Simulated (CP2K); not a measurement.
# UPBE/DZVP-MOLOPT-SR-GTH (core potential) run of C2H6BFN (SMILES [CH2]N(C)BF)

Aim: the vertical ionisation energy of C2H6BFN at UPBE/DZVP-MOLOPT-SR-GTH (core potential), from 2 runs. 

The results are computed with CP2K 2026.2.

1 further run of the same task is left out (set aside as unsound or not needed).

**1. The molecule**

C2H6BFN: 11 atoms, total charge 0, spin state doublet. As SMILES, `[CH2]N(C)BF`. Geometry: relaxed at PBE0-D4/def2-TZVP. This is one conformer, not always the lowest.

Bond lengths: C1–N2 1.375 Å, N2–C3 1.453 Å, N2–B4 1.409 Å, B4–F5 1.337 Å, C1–H6 1.078 Å, C1–H7 1.079 Å, C3–H8 1.088 Å, C3–H9 1.093 Å, C3–H10 1.093 Å, B4–H11 1.194 Å. Some angles: C1–N2–C3 116.2°, C1–N2–B4 122.1°, C3–N2–B4 121.7°, N2–B4–F5 119.5°, N2–C1–H6 118.7°, N2–C1–H7 119.1°, N2–C3–H8 109.9°, N2–C3–H9 110.3°, N2–C3–H10 110.3°, N2–B4–H11 121.0°.

**2. The energy at UPBE/DZVP-MOLOPT-SR-GTH (core potential)**

molecule.xyz reads:

```xyz
11

C      0.701600    -0.104700     1.290600
N      0.130900    -0.117000     0.039400
C     -0.917500     0.860900    -0.196900
B      0.535300    -1.024300    -0.960300
F     -0.055300    -0.989500    -2.159600
H      1.484100    -0.813100     1.510600
H      0.353500     0.610300     2.019600
H     -1.295100     0.759800    -1.211800
H     -1.742000     0.710000     0.505000
H     -0.528600     1.873800    -0.062400
H      1.398600    -1.823200    -0.753800
```

mol.inp reads:

```
&GLOBAL
   PROJECT_NAME mol
   RUN_TYPE ENERGY
   PRINT_LEVEL MEDIUM
&END

&FORCE_EVAL
   METHOD Quickstep
   &DFT
      BASIS_SET_FILE_NAME BASIS_MOLOPT
      POTENTIAL_FILE_NAME GTH_POTENTIALS
      MULTIPLICITY 2
      LSD T
      &QS
         METHOD GPW
         EPS_DEFAULT 1.0E-10
      &END
      &MGRID
         CUTOFF 400
         REL_CUTOFF 50
         NGRIDS 4
      &END
      &POISSON
         PERIODIC NONE
         POISSON_SOLVER MULTIPOLE
      &END
      &SCF
         SCF_GUESS ATOMIC
         EPS_SCF 1.0E-05
         MAX_SCF 40
         &OT
            MINIMIZER DIIS
            PRECONDITIONER FULL_ALL
         &END
         &OUTER_SCF
            EPS_SCF 1.0E-05
            MAX_SCF 2
         &END
      &END
      &XC
         &XC_FUNCTIONAL PBE
         &END
      &END
      &PRINT
         &MOMENTS
            PERIODIC F
            REFERENCE COM
            MAX_MOMENT 1
         &END
         &MO_CUBES
            NLUMO 2
            NHOMO -1
            WRITE_CUBE F
         &END
         &HIRSHFELD OFF
         &END
      &END
   &END
   &SUBSYS
      &CELL
         ABC 10.2 10.7 11.2
         PERIODIC NONE
      &END
      &TOPOLOGY
         COORD_FILE_NAME molecule.xyz
         COORD_FILE_FORMAT XYZ
         &CENTER_COORDINATES
         &END
      &END
      &KIND C
         BASIS_SET DZVP-MOLOPT-SR-GTH-q4
         POTENTIAL GTH-PBE-q4
      &END
      &KIND N
         BASIS_SET DZVP-MOLOPT-SR-GTH-q5
         POTENTIAL GTH-PBE-q5
      &END
      &KIND B
         BASIS_SET DZVP-MOLOPT-SR-GTH-q3
         POTENTIAL GTH-PBE-q3
      &END
      &KIND F
         BASIS_SET DZVP-MOLOPT-SR-GTH-q7
         POTENTIAL GTH-PBE-q7
      &END
      &KIND H
         BASIS_SET DZVP-MOLOPT-SR-GTH-q1
         POTENTIAL GTH-PBE-q1
      &END
   &END
&END
```

Run with:

```sh
$ OMP_NUM_THREADS=1 cp2k.psmp mol.inp > mol.out
```

The program printed:

```text
CP2K| version string:                                       CP2K version 2026.2
[...]
 GLOBAL| Method name                                                        CP2K
[...]
 GLOBAL| Run type                                                         ENERGY
[...]
 DFT| Spin unrestricted (spin-polarized) Kohn-Sham calculation               UKS
 DFT| Multiplicity                                                             2
[...]
 DFT| Charge                                                                   0
[...]
 FUNCTIONAL| PBE:
 QS| Method:                                                                 GPW
[...]
 QS| Density cutoff [a.u.]:                                                200.0
[...]
 QS| Relative density cutoff [a.u.]:                                        25.0
[...]
                             - Atoms:                                         11
[...]
                             - Spherical basis functions:                     95
[...]
 Number of electrons:                                                         15
[...]
     1 OT DIIS     0.15E+00    7.2     0.08863988       -48.4468858238 -4.84E+01
[...]
    21 OT DIIS     0.15E+00    7.3     0.00000781       -51.9773391028 -7.82E-08
  *** SCF run converged in    21 steps ***
[...]
  Overlap energy of the core charge distribution:               0.00000481472818
  Self energy of the core charge distribution:               -130.35535015255005
  Core Hamiltonian energy:                                     39.07988002700379
  Hartree energy:                                              53.26027703040345
  Exchange-correlation energy:                                -13.96215082237671
  Total energy:                                               -51.97733910279133
[...]
                     Mulliken Population Analysis
 #  Atom  Element  Kind  Atomic population (alpha,beta) Net charge  Spin moment
       1     C        1         2.448332     1.638914    -0.087246     0.809419
       2     N        2         2.445701     2.435573     0.118726     0.010128
       3     C        1         2.117213     2.112389    -0.229602     0.004825
       4     B        3         1.585014     1.420303    -0.005317     0.164711
       5     F        4         3.619144     3.608844    -0.227987     0.010300
       6     H        5         0.469584     0.473807     0.056609    -0.004223
       7     H        5         0.474399     0.473059     0.052542     0.001340
       8     H        5         0.457099     0.457900     0.085001    -0.000801
       9     H        5         0.459132     0.454829     0.086040     0.004303
      10     H        5         0.459115     0.454769     0.086116     0.004346
      11     H        5         0.465267     0.469614     0.065119    -0.004347
 # Total charge and spin       15.000000    14.000000    -0.000000     1.000000
[...]
  Dipole moment [Debye]
    X= -0.5432474E+00 Y=  0.1259475E+01 Z=  0.1442574E+01  Total=      1.9905814
[...]
 WARNING : did not converge in ot_eigensolver
 number of iterations          299  exceeded maximum
 current gradient / target gradient   2.8681597674558090E-004  /    1.0000000000000001E-005
[...]
 HOMO - LUMO gap [eV] :    5.494054
 ENERGY| Total FORCE_EVAL ( QS ) energy [hartree]            -51.977339102791333
[...]
```

Wall time 3 min (1 thread of Intel Xeon Platinum 8259CL at 2.50GHz (Skylake/Cascade Lake), shared host); peak memory 1.2 GiB.

**3. The singlet cation at the same level**

gas.inp reads:

```
&global
 project_name gas
 run_type ENERGY
 print_level MEDIUM
&end

&force_eval
 method QUICKSTEP
 &dft
  basis_set_file_name BASIS_MOLOPT
  potential_file_name GTH_POTENTIALS
  charge 1
  &qs
   method GPW
   eps_default 1.0E-10
  &end
  &mgrid
   cutoff 400
   rel_cutoff 50
   ngrids 4
  &end
  &poisson
   periodic NONE
   poisson_solver MULTIPOLE
  &end
  &scf
   scf_guess ATOMIC
   eps_scf 1.0E-06
   max_scf 100
   added_mos 10
   &diagonalization
    algorithm STANDARD
   &end
   &mixing
    method PULAY_MIXING
    alpha 0.4
    nbuffer 4
   &end
  &end
  &xc
   &xc_functional PBE
   &end
  &end
  &print
   &moments
    periodic F
    reference COM
    max_moment 1
   &end
   &mo ON
    energies T
    occupation_numbers T
    ndigits 6
    &each
     qs_scf 0
    &end
    add_last NUMERIC
   &end
   &hirshfeld OFF
   &end
  &end
 &end
 &subsys
  &cell
   abc 10.2 10.7 11.2
   periodic NONE
  &end
  &coord
   C      0.701600    -0.104700     1.290600
   N      0.130900    -0.117000     0.039400
   C     -0.917500     0.860900    -0.196900
   B      0.535300    -1.024300    -0.960300
   F     -0.055300    -0.989500    -2.159600
   H      1.484100    -0.813100     1.510600
   H      0.353500     0.610300     2.019600
   H     -1.295100     0.759800    -1.211800
   H     -1.742000     0.710000     0.505000
   H     -0.528600     1.873800    -0.062400
   H      1.398600    -1.823200    -0.753800
  &end
  &topology
   &center_coordinates
   &end
  &end
  &kind C
   basis_set DZVP-MOLOPT-SR-GTH-q4
   potential GTH-PBE-q4
  &end
  &kind N
   basis_set DZVP-MOLOPT-SR-GTH-q5
   potential GTH-PBE-q5
  &end
  &kind B
   basis_set DZVP-MOLOPT-SR-GTH-q3
   potential GTH-PBE-q3
  &end
  &kind F
   basis_set DZVP-MOLOPT-SR-GTH-q7
   potential GTH-PBE-q7
  &end
  &kind H
   basis_set DZVP-MOLOPT-SR-GTH-q1
   potential GTH-PBE-q1
  &end
 &end
&end
```

Run with:

```sh
$ OMP_NUM_THREADS=1 cp2k.psmp -i gas.inp -o gas.out
```

The program printed, cut to the lines that bear on the results:

```text
CP2K| version string:                                       CP2K version 2026.2
[...]
 GLOBAL| Method name                                                        CP2K
[...]
 GLOBAL| Run type                                                         ENERGY
[...]
 DFT| Spin restricted Kohn-Sham (RKS) calculation                            RKS
 DFT| Multiplicity                                                             1
[...]
 DFT| Charge                                                                   1
[...]
 FUNCTIONAL| PBE:
 QS| Method:                                                                 GPW
[...]
 QS| Density cutoff [a.u.]:                                                200.0
[...]
 QS| Relative density cutoff [a.u.]:                                        25.0
[...]
                             - Atoms:                                         11
[...]
                             - Spherical basis functions:                     95
[...]
 Number of electrons:                                                         28
[...]
     1 NoMix/Diag. 0.40E+00    3.6     1.03060358       -50.3971373895 -5.04E+01
[...]
    28 Pulay/Diag. 0.40E+00    4.1     0.00000050       -51.7153701950 -4.64E-06
  *** SCF run converged in    28 steps ***
[...]
  Overlap energy of the core charge distribution:               0.00000481472818
  Self energy of the core charge distribution:               -130.35535015255005
  Core Hamiltonian energy:                                     38.54621627512442
  Hartree energy:                                              53.69536527879566
  Exchange-correlation energy:                                -13.60160641107447
  Total energy:                                               -51.71537019497627
[...]
                     Mulliken Population Analysis
 #  Atom  Element  Kind  Atomic population                           Net charge
       1     C        1          3.777639                              0.222361
       2     N        2          4.734035                              0.265965
       3     C        1          4.154506                             -0.154506
       4     B        3          2.815871                              0.184129
[...]
  Dipole moment [Debye]
    X=  0.7895916E+00 Y=  0.1747687E+01 Z=  0.5328098E+01  Total=      5.6627286
 ENERGY| Total FORCE_EVAL ( QS ) energy [hartree]            -51.715370194976266
[...]
```

Run time: 2.1 min. Hardware: 1 thread of Intel Xeon Platinum 8259CL at 2.50GHz (Skylake/Cascade Lake), shared host; peak memory 1.3 GiB.

**4. Outcome**

At UPBE/DZVP-MOLOPT-SR-GTH (core potential):

| quantity | value |
| --- | --- |
| doublet C2H6BFN: total energy | -51.97734 Eh |
| doublet C2H6BFN: dipole moment | 1.99 D |
| doublet C2H6BFN: HOMO energy (highest over α and β) | -3.72 eV |
| doublet C2H6BFN: LUMO energy (lowest over α and β) | -1.92 eV |
| doublet C2H6BFN: ⟨S²⟩ | 0.755 |
| singlet cation: total energy | -51.71537 Eh |
| singlet cation: HOMO energy | -13.93 eV |
| singlet cation: LUMO energy | -10.44 eV |
| singlet cation: HOMO–LUMO gap | 3.49 eV |
| vertical ionisation energy (to the singlet cation) | 7.129 eV |

What this shows: Removing an electron at fixed nuclei costs 7.13 eV (164 kcal/mol).
